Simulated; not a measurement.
# A two-dimensional sheet of ZrTeSe of the 1H type: a line through an energy map

Aim: follow the energy of a two-dimensional sheet of ZrTeSe of the 1H type (3 atoms in the cell) along one coordinate, thickness: height of Se2 above Te3, all heights scaled alike, with the other held at lattice constant a of the sheet (both vectors scaled alike) = 3.767 Å.

Method: DFT PBE+D3(BJ), scalar-relativistic, plane waves, PAW.

20 further runs of the same task are left out: 20 set aside as unsound or not needed.

## (1) Starting point

It takes space group P3m1 (No. 156, trigonal). The conventional cell has a = 3.767 Å, b = 3.767 Å, c = 32.000 Å, α = 90.00°, β = 90.00°, γ = 120.00°. Zr (site symmetry 3m) is surrounded by 3 Se at 2.63 Å and 3 Te at 2.85 Å. Se (site symmetry 3m) is surrounded by 3 Zr at 2.63 Å. Around Te (site symmetry 3m) lie 3 Zr at 2.85 Å.

Coordinates:

```
Zr Se Te
1.0
     3.76700    0.00000    0.00000
    -1.88350    3.26232    0.00000
     0.00000    0.00000   32.00000
Zr Se Te
1 1 1
Direct
  0.00000 0.00000 0.50376
  0.33333 0.66667 0.54976
  0.33333 0.66667 0.44607
```

This is the geometry of the first run shown, built on a cell relaxed beforehand with the same method.

## (2) What is varied

Atoms count from 1 in the order of the input.

The lattice constant and the thickness of a sheet are varied, nothing relaxed.

- lattice constant a of the sheet (both vectors scaled alike): 7 values from 3.578 to 3.955 Å
- thickness: height of Se2 above Te3, all heights scaled alike: 7 values from 3.318 to 3.779 Å

Nothing else is relaxed. Points are written as (first, second).

## (3) The run at (3.767 Å, 3.318 Å)

The sheet is isolated along c: the input cuts the Coulomb interaction between periodic copies.

File input.yaml:

```yaml
crystal:
  lattice:
    - [3.767, 0.0, 0.0]
    - [-1.8835, 3.262317696, 0.0]
    - [0.0, 0.0, 32.0]
  atoms:
    - { symbol: Zr, position: [0.0, 0.0, 0.5037619661] }
    - { symbol: Se, position: [0.3333333333, 0.6666666667, 0.5497594992] }
    - { symbol: Te, position: [0.3333333333, 0.6666666667, 0.4460719992] }
  periodic: [true, true, false]
basis:
  ecutwfc: 420
kpoints:
  mp_grid: { grid: [12, 12, 1] }
hamiltonian:
  xc: pbe
  dispersion: d3bj
scf:
  occupations: { method: gaussian, width: 0.02 }
output:
  forces: true
  stress: true
  eigenvalues: true
```

On the command line:

```console
> dft run input.yaml --threads 1 --pin off --max-ram 3072MiB --backend cpu --events-out ev --progress --plain --runs-dir out
```

What it wrote, shortened:

```text
Warning: RAYON_NUM_THREADS=1 ignored (pool sized by the plan → 1); use --threads N
[...]
Pseudopotentials: kind: paw
Pseudopotential: Zr, paw, valence charge 12, recommended cutoff 420 eV (normal), Zr.paw
Pseudopotential: Se, paw, valence charge 16, recommended cutoff 420 eV (normal), Se.paw
Pseudopotential: Te, paw, valence charge 16, recommended cutoff 420 eV (normal), Te.paw
Functional definition: PBE
[...]
Crystal: 3 atoms, lattice volume = 393.253 Å³
Basis set: ecut = 420 eV, 7715 PW (Γ), exchange–correlation on 54×54×432 points (8 copies of the dense FFT grid, shifted against one another)
Bands: 27, of which v1, the nominal top of the filled ones, is band 22 counted from 1 (21 counted from 0)
Symmetry: 6 space group operations
Space group: P3m1 (ITA 156), of the structure as read, at distance tolerance 7.3e-5 Å
k-points: 19 of 144 (time reversal used)
[...]
SCF iter   1: F=—  HF=-16636.657474 eV  |F-HF|=—  |Δ(HF+E_count)|=         —  Δρ=2.59e-3  dr2=2.62e-1  ethr=1.77e-3  ⟨swp⟩=15.5  Hψ=3686  notcnv=0
[...]
SCF iter   9: F=-16636.638677 eV  HF=-16636.638677 eV  |F-HF|=1.96e-8  |Δ(HF+E_count)|=   2.71e-7  Δρ=1.09e-6  dr2=4.76e-9  ethr=2.27e-10  ⟨swp⟩=16.0  Hψ=2741  notcnv=0
[...]
SCF converged after 9 iterations
Free energy (F): -16636.638677 eV
[...]
E sigma→0 (E₀):  -16636.638677 eV
Fermi energy:    -5.539036 eV
[...]
--- Forces (eV/Å), atoms counted from 1 ---
  atom   1  Zr     0.00000000    -0.00000000     0.39764162
  atom   2  Se     0.00000000    -0.00000000     1.26180754
  atom   3  Te    -0.00000000    -0.00000000    -1.65944568
[...]
--- 2D stress c σ (N/m, compression-positive) ---
        2.296256       0.000000       0.000000
        0.000000       2.296256       0.000000
        0.000000       0.000000       0.000000
  P = ½ c Tr σ = 2.2963 N/m
--- Band table (eV; the first three rows and the last of 19) ---
[...]
```

Wall time 20 s (1 thread of Intel Xeon Platinum 8375C at 2.90GHz (Ice Lake), shared host); peak memory 0.66 GiB.

Read from this run: gap on the mesh 0.60 eV (a mesh can miss band crossings, so it may be none).

## (4) The run at (3.767 Å, 3.395 Å)

File input.yaml:

```yaml
crystal:
  lattice:
    - [3.767, 0.0, 0.0]
    - [-1.8835, 3.262317696, 0.0]
    - [0.0, 0.0, 32.0]
  atoms:
    - { symbol: Zr, position: [0.0, 0.0, 0.5038976378] }
    - { symbol: Se, position: [0.3333333333, 0.6666666667, 0.5509626242] }
    - { symbol: Te, position: [0.3333333333, 0.6666666667, 0.4448688742] }
  periodic: [true, true, false]
basis:
  ecutwfc: 420
kpoints:
  mp_grid: { grid: [12, 12, 1] }
hamiltonian:
  xc: pbe
  dispersion: d3bj
scf:
  occupations: { method: gaussian, width: 0.02 }
output:
  forces: true
  stress: true
  eigenvalues: true
```

On the command line:

```console
> dft run input.yaml --threads 1 --pin off --max-ram 3072MiB --backend cpu --events-out ev --progress --plain --runs-dir out
```

What it wrote, shortened:

```text
[...]
SCF converged after 9 iterations
Free energy (F): -16636.732012 eV
[...]
E sigma→0 (E₀):  -16636.732012 eV
Fermi energy:    -5.480075 eV
[...]
--- Forces (eV/Å), atoms counted from 1 ---
  atom   1  Zr     0.00000000    -0.00000000     0.23207572
  atom   2  Se     0.00000000    -0.00000000     0.81900657
  atom   3  Te    -0.00000000    -0.00000000    -1.05107613
[...]
--- 2D stress c σ (N/m, compression-positive) ---
        1.444429       0.000000       0.000000
        0.000000       1.444429       0.000000
        0.000000       0.000000       0.000000
  P = ½ c Tr σ = 1.4444 N/m
--- Band table (eV; the first three rows and the last of 19) ---
[...]
```

Wall time 24 s (1 thread of Intel Xeon Platinum 8375C at 2.90GHz (Ice Lake), shared host); peak memory 0.65 GiB.

This gives gap on the mesh 0.52 eV (a mesh can miss band crossings, so it may be none).

## (5) Point (3.767 Å, 3.472 Å)

File input.yaml:

```yaml
crystal:
  lattice:
    - [3.767, 0.0, 0.0]
    - [-1.8835, 3.262317696, 0.0]
    - [0.0, 0.0, 32.0]
  atoms:
    - { symbol: Zr, position: [0.0, 0.0, 0.5040333095] }
    - { symbol: Se, position: [0.3333333333, 0.6666666667, 0.5521657492] }
    - { symbol: Te, position: [0.3333333333, 0.6666666667, 0.4436657492] }
  periodic: [true, true, false]
basis:
  ecutwfc: 420
kpoints:
  mp_grid: { grid: [12, 12, 1] }
hamiltonian:
  xc: pbe
  dispersion: d3bj
scf:
  occupations: { method: gaussian, width: 0.02 }
output:
  forces: true
  stress: true
  eigenvalues: true
```

On the command line:

```console
> dft run input.yaml --threads 1 --pin off --max-ram 3072MiB --backend cpu --events-out ev --progress --plain --runs-dir out
```

What it wrote, shortened:

```text
Warning: RAYON_NUM_THREADS=1 ignored (pool sized by the plan → 1); use --threads N
[...]
[... 5 set-up lines as earlier in the session ...]
[...]
Crystal: 3 atoms, lattice volume = 393.253 Å³
Basis set: ecut = 420 eV, 7715 PW (Γ), exchange–correlation on 54×54×432 points (8 copies of the dense FFT grid, shifted against one another)
Bands: 27, of which v1, the nominal top of the filled ones, is band 22 counted from 1 (21 counted from 0)
[... 2 set-up lines as earlier in the session ...]
k-points: 19 of 144 (time reversal used)
[...]
SCF iter   1: F=—  HF=-16636.805677 eV  |F-HF|=—  |Δ(HF+E_count)|=         —  Δρ=2.70e-3  dr2=2.91e-1  ethr=1.77e-3  ⟨swp⟩=15.2  Hψ=3638  notcnv=0
[...]
SCF iter   9: F=-16636.785720 eV  HF=-16636.785720 eV  |F-HF|=3.33e-8  |Δ(HF+E_count)|=   2.28e-7  Δρ=2.28e-6  dr2=1.52e-8  ethr=2.27e-10  ⟨swp⟩=16.7  Hψ=2889  notcnv=0
[...]
SCF converged after 9 iterations
Free energy (F): -16636.785720 eV
[...]
E sigma→0 (E₀):  -16636.785720 eV
Fermi energy:    -5.411511 eV
[...]
--- Forces (eV/Å), atoms counted from 1 ---
  atom   1  Zr     0.00000000    -0.00000000     0.09993193
  atom   2  Se     0.00000000    -0.00000000     0.39782199
  atom   3  Te    -0.00000000    -0.00000000    -0.49773781
[...]
--- 2D stress c σ (N/m, compression-positive) ---
        0.674448       0.000000       0.000000
        0.000000       0.674448       0.000000
        0.000000       0.000000       0.000000
  P = ½ c Tr σ = 0.6744 N/m
--- Band table (eV; the first three rows and the last of 19) ---
[...]
```

Run time: 20 s. Hardware: 1 thread of Intel Xeon Platinum 8375C at 2.90GHz (Ice Lake), shared host; peak memory 0.65 GiB.

From the log: gap on the mesh 0.42 eV (a mesh can miss band crossings, so it may be none).

## (6) Grid point (3.767 Å, 3.549 Å)

File input.yaml:

```yaml
crystal:
  lattice:
    - [3.767, 0.0, 0.0]
    - [-1.8835, 3.262317696, 0.0]
    - [0.0, 0.0, 32.0]
  atoms:
    - { symbol: Zr, position: [0.0, 0.0, 0.5041689812] }
    - { symbol: Se, position: [0.3333333333, 0.6666666667, 0.5533688742] }
    - { symbol: Te, position: [0.3333333333, 0.6666666667, 0.4424626242] }
  periodic: [true, true, false]
basis:
  ecutwfc: 420
kpoints:
  mp_grid: { grid: [12, 12, 1] }
hamiltonian:
  xc: pbe
  dispersion: d3bj
scf:
  occupations: { method: gaussian, width: 0.02 }
output:
  forces: true
  stress: true
  eigenvalues: true
```

On the command line:

```console
> dft run input.yaml --threads 1 --pin off --max-ram 3072MiB --backend cpu --events-out ev --progress --plain --runs-dir out
```

What it wrote, shortened:

```text
Warning: RAYON_NUM_THREADS=1 ignored (pool sized by the plan → 1); use --threads N
[...]
[... 5 set-up lines as earlier in the session ...]
[...]
Crystal: 3 atoms, lattice volume = 393.253 Å³
Basis set: ecut = 420 eV, 7715 PW (Γ), exchange–correlation on 54×54×432 points (8 copies of the dense FFT grid, shifted against one another)
Bands: 27, of which v1, the nominal top of the filled ones, is band 22 counted from 1 (21 counted from 0)
[... 2 set-up lines as earlier in the session ...]
k-points: 19 of 144 (time reversal used)
[...]
SCF iter   1: F=—  HF=-16636.825208 eV  |F-HF|=—  |Δ(HF+E_count)|=         —  Δρ=2.81e-3  dr2=3.21e-1  ethr=1.77e-3  ⟨swp⟩=15.2  Hψ=3609  notcnv=0
[...]
SCF iter   9: F=-16636.802814 eV  HF=-16636.802814 eV  |F-HF|=4.07e-8  |Δ(HF+E_count)|=   9.09e-8  Δρ=1.89e-6  dr2=1.56e-8  ethr=2.27e-10  ⟨swp⟩=15.1  Hψ=3191  notcnv=0
[...]
SCF converged after 9 iterations
Free energy (F): -16636.802814 eV
[...]
E sigma→0 (E₀):  -16636.802814 eV
Fermi energy:    -5.346337 eV
[...]
--- Forces (eV/Å), atoms counted from 1 ---
  atom   1  Zr     0.00000000    -0.00000000    -0.00207204
  atom   2  Se     0.00000000    -0.00000000    -0.00211829
  atom   3  Te     0.00000000    -0.00000000     0.00418555
[...]
--- 2D stress c σ (N/m, compression-positive) ---
       -0.019124       0.000000       0.000000
        0.000000      -0.019124       0.000000
        0.000000       0.000000       0.000000
  P = ½ c Tr σ = -0.0191 N/m
--- Band table (eV; the first three rows and the last of 19) ---
[...]
```

It took 26 s on 1 thread of Intel Xeon Platinum 8375C at 2.90GHz (Ice Lake), shared host; peak memory 0.65 GiB.

This gives gap on the mesh 0.31 eV (a mesh can miss band crossings, so it may be none).

## (7) The run at (3.767 Å, 3.626 Å)

File input.yaml:

```yaml
crystal:
  lattice:
    - [3.767, 0.0, 0.0]
    - [-1.8835, 3.262317696, 0.0]
    - [0.0, 0.0, 32.0]
  atoms:
    - { symbol: Zr, position: [0.0, 0.0, 0.5043046529] }
    - { symbol: Se, position: [0.3333333333, 0.6666666667, 0.5545719992] }
    - { symbol: Te, position: [0.3333333333, 0.6666666667, 0.4412594992] }
  periodic: [true, true, false]
basis:
  ecutwfc: 420
kpoints:
  mp_grid: { grid: [12, 12, 1] }
hamiltonian:
  xc: pbe
  dispersion: d3bj
scf:
  occupations: { method: gaussian, width: 0.02 }
output:
  forces: true
  stress: true
  eigenvalues: true
```

On the command line:

```console
> dft run input.yaml --threads 1 --pin off --max-ram 3072MiB --backend cpu --events-out ev --progress --plain --runs-dir out
```

What it wrote, shortened:

```text
[...]
SCF converged after 9 iterations
Free energy (F): -16636.786146 eV
[...]
E sigma→0 (E₀):  -16636.786146 eV
Fermi energy:    -5.285004 eV
[...]
--- Forces (eV/Å), atoms counted from 1 ---
  atom   1  Zr    -0.00000000    -0.00000000    -0.07635508
  atom   2  Se    -0.00000000    -0.00000000    -0.38134846
  atom   3  Te     0.00000000    -0.00000000     0.45769430
[...]
--- 2D stress c σ (N/m, compression-positive) ---
       -0.641480       0.000000       0.000000
        0.000000      -0.641480       0.000000
        0.000000       0.000000       0.000000
  P = ½ c Tr σ = -0.6415 N/m
--- Band table (eV; the first three rows and the last of 19) ---
[...]
```

It took 21 s on 1 thread of Intel Xeon Platinum 8375C at 2.90GHz (Ice Lake), shared host; peak memory 0.67 GiB.

This gives gap on the mesh 0.21 eV (a mesh can miss band crossings, so it may be none).

## (8) Point (3.767 Å, 3.703 Å)

File input.yaml:

```yaml
crystal:
  lattice:
    - [3.767, 0.0, 0.0]
    - [-1.8835, 3.262317696, 0.0]
    - [0.0, 0.0, 32.0]
  atoms:
    - { symbol: Zr, position: [0.0, 0.0, 0.5044403246] }
    - { symbol: Se, position: [0.3333333333, 0.6666666667, 0.5557751242] }
    - { symbol: Te, position: [0.3333333333, 0.6666666667, 0.4400563742] }
  periodic: [true, true, false]
basis:
  ecutwfc: 420
kpoints:
  mp_grid: { grid: [12, 12, 1] }
hamiltonian:
  xc: pbe
  dispersion: d3bj
scf:
  occupations: { method: gaussian, width: 0.02 }
output:
  forces: true
  stress: true
  eigenvalues: true
```

On the command line:

```console
> dft run input.yaml --threads 1 --pin off --max-ram 3072MiB --backend cpu --events-out ev --progress --plain --runs-dir out
```

What it wrote, shortened:

```text
[...]
SCF converged after 10 iterations
Free energy (F): -16636.738427 eV
[...]
E sigma→0 (E₀):  -16636.738427 eV
Entropy (-TS):   -0.000000 eV (-0.000 meV/atom)
Fermi energy:    -5.227974 eV
[...]
--- Forces (eV/Å), atoms counted from 1 ---
  atom   1  Zr     0.00000000    -0.00000000    -0.12477015
  atom   2  Se    -0.00000000    -0.00000000    -0.74058378
  atom   3  Te     0.00000000    -0.00000000     0.86535695
[...]
--- 2D stress c σ (N/m, compression-positive) ---
       -1.199354       0.000000       0.000000
        0.000000      -1.199354       0.000000
        0.000000       0.000000       0.000000
  P = ½ c Tr σ = -1.1994 N/m
--- Band table (eV; the first three rows and the last of 19) ---
[...]
```

It took 27 s on 1 thread of Intel Xeon Platinum 8375C at 2.90GHz (Ice Lake), shared host; peak memory 0.64 GiB.

This gives gap on the mesh 0.11 eV (a mesh can miss band crossings, so it may be none).

## (9) The run at (3.767 Å, 3.779 Å)

File input.yaml:

```yaml
crystal:
  lattice:
    - [3.767, 0.0, 0.0]
    - [-1.8835, 3.262317696, 0.0]
    - [0.0, 0.0, 32.0]
  atoms:
    - { symbol: Zr, position: [0.0, 0.0, 0.5045742343] }
    - { symbol: Se, position: [0.3333333333, 0.6666666667, 0.5569626242] }
    - { symbol: Te, position: [0.3333333333, 0.6666666667, 0.4388688742] }
  periodic: [true, true, false]
basis:
  ecutwfc: 420
kpoints:
  mp_grid: { grid: [12, 12, 1] }
hamiltonian:
  xc: pbe
  dispersion: d3bj
scf:
  occupations: { method: gaussian, width: 0.02 }
output:
  forces: true
  stress: true
  eigenvalues: true
```

On the command line:

```console
> dft run input.yaml --threads 1 --pin off --max-ram 3072MiB --backend cpu --events-out ev --progress --plain --runs-dir out
```

What it wrote, shortened:

```text
Warning: RAYON_NUM_THREADS=1 ignored (pool sized by the plan → 1); use --threads N
[...]
[... 5 set-up lines as earlier in the session ...]
[...]
Crystal: 3 atoms, lattice volume = 393.253 Å³
Basis set: ecut = 420 eV, 7715 PW (Γ), exchange–correlation on 54×54×432 points (8 copies of the dense FFT grid, shifted against one another)
Bands: 27, of which v1, the nominal top of the filled ones, is band 22 counted from 1 (21 counted from 0)
[... 2 set-up lines as earlier in the session ...]
k-points: 19 of 144 (time reversal used)
[...]
SCF iter   1: F=—  HF=-16636.700019 eV  |F-HF|=—  |Δ(HF+E_count)|=         —  Δρ=3.32e-3  dr2=5.18e-1  ethr=1.77e-3  ⟨swp⟩=14.8  Hψ=3502  notcnv=0
[...]
SCF iter  11: F=-16636.663693 eV  HF=-16636.663693 eV  |F-HF|=3.44e-9  |Δ(HF+E_count)|=   1.38e-8  Δρ=4.96e-7  dr2=3.32e-9  ethr=2.27e-10  ⟨swp⟩=14.4  Hψ=2469  notcnv=0
[...]
SCF converged after 11 iterations
Free energy (F): -16636.663693 eV
[...]
E sigma→0 (E₀):  -16636.663468 eV
Entropy (-TS):   -0.000451 eV (-0.150 meV/atom)
Fermi energy:    -5.182535 eV
[...]
--- Forces (eV/Å), atoms counted from 1 ---
  atom   1  Zr     0.00000000    -0.00000000    -0.12542382
  atom   2  Se    -0.00000000    -0.00000000    -1.07140781
  atom   3  Te     0.00000000    -0.00000000     1.19682780
[...]
--- 2D stress c σ (N/m, compression-positive) ---
       -1.763137       0.000000       0.000000
        0.000000      -1.763137       0.000000
        0.000000       0.000000       0.000000
  P = ½ c Tr σ = -1.7631 N/m
--- Band table (eV; the first three rows and the last of 19) ---
[...]
```

It took 21 s on 1 thread of Intel Xeon Platinum 8375C at 2.90GHz (Ice Lake), shared host; peak memory 0.66 GiB.

Read from this run: work function 5.21 eV (top face), 5.15 eV (bottom face); gap on the mesh 14 meV, too small against the smearing to count.

## (10) A further run, with the input changed

input.yaml: that of step 9 with these lines changed.

```diff
@@ -17,7 +17,9 @@
   dispersion: d3bj
+  hubbard: { sites: [{ species: Zr, l: d, u_eff: 40.0 }] }
 scf:
   occupations: { method: gaussian, width: 0.02 }
+  max_iter: 100
 output:
   forces: true
+  eigenvalues: true
   stress: true
-  eigenvalues: true
```

On the command line:

```console
> dft run input.yaml --threads 1 --pin off --max-ram 3072MiB --backend cpu --events-out ev --progress --plain --runs-dir out
```

What it wrote, shortened:

```text
Warning: RAYON_NUM_THREADS=1 ignored (pool sized by the plan → 1); use --threads N
Zr: projections on atomic orbitals take those of the free atom [Ar 3d10] 4s2 4p6 4d2 5s2, of charge +0.00 (hamiltonian.pseudopotentials.projection_atoms); the dataset's partial waves leave at most 4.4e-6 of an orbital's norm unspanned inside its sphere
Se: projections on atomic orbitals take those of the free atom [Ar] 3d10 4s2 4p4, of charge +0.00 (hamiltonian.pseudopotentials.projection_atoms); the dataset's partial waves leave at most 2.3e-6 of an orbital's norm unspanned inside its sphere
Te: projections on atomic orbitals take those of the free atom [Kr] 4d10 5s2 5p4, of charge +0.00 (hamiltonian.pseudopotentials.projection_atoms); the dataset's partial waves leave at most 7.8e-6 of an orbital's norm unspanned inside its sphere
[...]
[... 1 set-up line as earlier in the session ...]
[...]
SCF iter  11: F=-16616.617289 eV  HF=-16616.617289 eV  |F-HF|=2.49e-8  |Δ(HF+E_count)|=   1.95e-7  Δρ=2.49e-6  dr2=1.99e-8  ethr=2.27e-10  ⟨swp⟩=26.5  Hψ=4745  notcnv=0
[...]
SCF converged after 11 iterations
Free energy (F): -16616.617289 eV
[...]
E sigma→0 (E₀):  -16616.617211 eV
Entropy (-TS):   -0.000157 eV (-0.052 meV/atom)
Fermi energy:    -4.335725 eV
[...]
--- Forces (eV/Å), atoms counted from 1 ---
  atom   1  Zr    -0.00000000     0.00000000    -1.30670759
  atom   2  Se     0.00000000     0.00000000     4.33242264
  atom   3  Te    -0.00000000    -0.00000000    -3.02568088
[...]
--- 2D stress c σ (N/m, compression-positive) ---
       31.332584       0.000000       0.000000
        0.000000      31.332584       0.000000
        0.000000       0.000000       0.000000
  P = ½ c Tr σ = 31.3326 N/m
--- Band table (eV; the first three rows and the last of 19) ---
[...]
  the weakly bound empty levels are not read free of the cell's end (hubbard_term)
Occupation matrices written to <dir>
```

It took 43 s on 1 thread of Intel Xeon Platinum 8375C at 2.90GHz (Ice Lake), shared host; peak memory 0.73 GiB.

## (11) Checking the result

The run converged and reported no error, with warnings (filled band counts differ across k points). It gives a largest force of 4.3 eV/Å, far from the sound run.

In the input, hamiltonian.hubbard.sites is [{species: Zr, l: d, u_eff: 40.0}]. A U of this value distorts the shell's occupations and the levels near the Fermi energy.

The way back: delete hamiltonian.hubbard.sites.

```
    run     ending                                        energy change  gap (eV)  force (eV/Å)  cycles  time
 step 9  converged                                                    0      0.01          1.20      11  21 s
altered  converged  +6.68 eV/atom (U changed: no physical gain or loss)      0.00          4.33      11  43 s
```

Changing the Hubbard U moves the energy by +6.68 eV/atom, and the largest force goes from 1.20 to 4.33 eV/Å. The U term adds an energy of its own, so the shift says nothing about which run is better. Cost: 43 s against 21 s.

## (12) The line in numbers

| thickness: height of Se2 above Te3, all heights scaled alike (Å) | step | energy (meV/atom) | slope (meV/atom per Å) | band gap on the k-mesh (eV) |
| --- | --- | --- | --- | --- |
| 3.318 | 3 | 55 | −494 | 0.60 |
| 3.395 | 4 | 24 | −316 | 0.52 |
| 3.472 | 5 | 6 | −151 | 0.42 |
| 3.549 | 6 | 0 | 1 | 0.31 |
| 3.626 | 7 | 6 | 141 | 0.21 |
| 3.703 | 8 | 21 | 270 | 0.11 |
| 3.779 | 9 | 46 | 380 | 0.01 |

Energies count from the lowest point of the line. Slopes come from the forces (and the stress, where the cell changes), not from differences of energies.

```
                                                                                run                                       outcome
step 10, run with hubbard.sites [{species: Zr, l: d, u_eff: 40.0}] (against step 9)  converged, 11 SCF cycles; not a sound result
```

The lowest point of the line is at 3.549 Å. Energies and slopes round the minimum, fitted together, put the minimum at 3.5482 Å, with a curvature of about 1900 meV/atom per Å². The highest point computed, at 3.318 Å, lies 55 meV/atom above the lowest. This is one cut through a surface in two coordinates; it holds the lowest point sampled, which need not be a minimum. The gap on the mesh closes on part of the grid. Spin-orbit coupling is left out, which matters for the bands of Te.
